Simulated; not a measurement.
# Sn³⁺ in [Ar] 3d10 4s2 4p5 4d10 5s1 5p1: an all-electron calculation

What are the levels of the tin ion Sn3+, how large are its shells, and how does its energy divide?

Program: a radial shooting solver on a logarithmic mesh, Libxc functionals. Level of theory: scalar-relativistic Kohn-Sham, LDA (Slater exchange, Perdew-Wang correlation), spin-polarised, spherical densities, point nucleus; open shells are filled with parallel spins first. These are calculated values, not measurements, unless marked.

### Step 1. Starting point

```
element       : tin (Z = 50)
charge        : +3
electrons     : 47
configuration : [Ar] 3d10 4s2 4p5 4d10 5s1 5p1
```

The outer shells:

Sn³⁺
```
[Ar] core
3d [↑↓][↑↓][↑↓][↑↓][↑↓]
4s [↑↓]
4p [↑↓][↑↓][↑ ]
4d [↑↓][↑↓][↑↓][↑↓][↑↓]
5s [↑ ]
5p [↑ ][  ][  ]
```

In the logs a row gives level, spin channel, occupation and eigenvalue; Etot, Ekin, Encl (electron-nucleus), Eh (Hartree) and Exc are energies, all in hartree; err is the last residual, it the number of iterations.

### Step 2. The run

Input:

```text
Z 50
configuration [Ar] 3d10 4s2 4p5 4d10 5s1 5p1 6s0 4f0 5d0 6p0
relativity scalar-relativistic
functional lda,pw
spin polarised
nucleus point
c 137.035999084
```

Standard output:

```text
1s      1   1.0000       -1066.57445506
2s      1   1.0000        -162.32568317
2p      1   3.0000        -145.97066928
3s      1   1.0000         -32.51351062
3p      1   3.0000         -27.16707174
3d      1   5.0000         -18.90854604
4s      1   1.0000          -6.35118990
4p      1   3.0000          -4.71434297
4d      1   5.0000          -2.32411155
5s      1   1.0000          -1.48118722
5p      1   1.0000          -1.11585665
6s      1   0.0000          -0.58736528
4f      1   0.0000          -0.44325183
5d      1   0.0000          -0.64490012
6p      1   0.0000          -0.46784942
1s      2   1.0000       -1066.55913909
2s      2   1.0000        -162.31573101
2p      2   3.0000        -145.95754941
3s      2   1.0000         -32.49798793
3p      2   3.0000         -27.15031433
3d      2   5.0000         -18.89220731
4s      2   1.0000          -6.30234573
4p      2   2.0000          -4.66615189
4d      2   5.0000          -2.27496131
5s      2   0.0000          -1.40586960
5p      2   0.0000          -1.04142423
6s      2   0.0000          -0.56313204
4f      2   0.0000          -0.39489005
5d      2   0.0000          -0.59209534
6p      2   0.0000          -0.45060041
Etot -6166.48297557356
Ekin 6436.867515022306
Encl -14851.12663971951
Eh 2405.7941795409242
Exc -158.01803041728027
err 5.5453857765644445e-09
it 14
```

### Step 3. Shells

Sizes of the orbitals, from the radial functions (bohr):

```
  level  occupation  energy (eV)      <r>  outermost maximum (interpolated)  90 % within  nodes
  1s up           1       -29023  0.02908                            0.0188       0.0522      0
1s down           1       -29023  0.02908                            0.0188       0.0522      0
  2s up           1      -4417.1   0.1256                             0.106        0.194      1
2s down           1      -4416.8   0.1256                             0.106        0.194      1
  2p up           3      -3972.1   0.1096                            0.0849        0.178      0
2p down           3      -3971.7   0.1096                            0.0850        0.178      0
  3s up           1      -884.74   0.3399                             0.308        0.500      2
3s down           1      -884.32   0.3398                             0.308        0.500      2
  3p up           3      -739.25   0.3381                             0.301        0.508      1
3p down           3      -738.80   0.3380                             0.301        0.508      1
  3d up           5      -514.53   0.3147                             0.251        0.496      0
3d down           5      -514.08   0.3146                             0.251        0.496      0
  4s up           1      -172.82   0.8124                             0.743         1.17      3
4s down           1      -171.50   0.8126                             0.743         1.18      3
  4p up           3      -128.28   0.8751                             0.784         1.28      2
4p down           2      -126.97   0.8751                             0.784         1.28      2
  4d up           5      -63.242    1.050                             0.873         1.61      1
4d down           5      -61.905    1.046                             0.873         1.60      1
  5s up           1      -40.305    2.037                              1.84         2.92      4
5s down           0      -38.256    2.039                              1.83         2.93      4
  5p up           1      -30.364    2.349                              2.11         3.38      3
5p down           0      -28.339    2.379                              2.11         3.45      3
  5d up           0      -17.549    3.188                              2.86         4.63      2
5d down           0      -16.112    3.353                              2.97         4.89      2
  6s up           0      -15.983    4.185                              4.03         5.89      5
6s down           0      -15.324    4.318                              4.14         6.07      5
  6p up           0      -12.731    4.834                              4.67         6.82      4
6p down           0      -12.261    4.987                              4.82         7.04      4
  4f up           0      -12.061    3.143                              2.72         5.01      0
4f down           0      -10.746    3.519                              3.07         5.63      0
```

Radial density 4πr²ρ:

```
r (bohr)  4πr²ρ (e/bohr)
 0.00116           2.028
 0.00177           4.200
 0.00271           8.421
 0.00414           16.07
 0.00632           28.44
 0.00974           45.26
  0.0149           60.24
  0.0227           63.97
  0.0348           56.76
  0.0531           61.46
  0.0818           81.27
   0.125           70.13
   0.191           58.42
   0.292           65.65
   0.446           29.46
   0.687           22.05
    1.05           16.55
    1.60           4.644
    2.45           1.182
    3.75          0.1369
```

Slater integrals of the outer shells (eV):

```
integral  shells   value
      F0  5p, 5p  10.421
      F2  5p, 5p   5.696
      F0  5p, 5s  11.107
      G1  5p, 5s   7.445
      F0  5p, 4d  12.867
      F2  5p, 4d   3.833
      G1  5p, 4d   1.330
      G3  5p, 4d   1.213
      F0  5p, 4p  13.140
      F2  5p, 4p   3.215
```

X-ray form factor f at sin θ/λ (1/Å): 0.05: 46.42, 0.15: 42.55, 0.25: 37.23, 0.4: 29.94, 0.6: 23.12, 1: 16.36, 1.5: 10.90.

### Step 4. Results

```
                        quantity                   value
                    total energy     -6166.48298 hartree
exchange-correlation share of it                  2.56 %
                            −T/E                  1.0438
          highest occupied level       5p up, -30.364 eV
    most extended occupied level  5p up, <r> = 2.35 bohr
 radius at density 0.001 e/bohr³               3.64 bohr
    maxima of the radial density                       4
```

What this shows: 5 principal shells are occupied and 4 maxima appear in the radial density; where shells overlap, one shows as a shoulder or not at all. −T/E is 1.044: with relativity the kinetic term as defined here no longer equals −E. This is not the tabulated ground configuration, so its levels and sizes aren't those of the ground state, and no measured value stands beside it.

The run behind this took 0.18 s of wall time on one thread (processor not recorded).
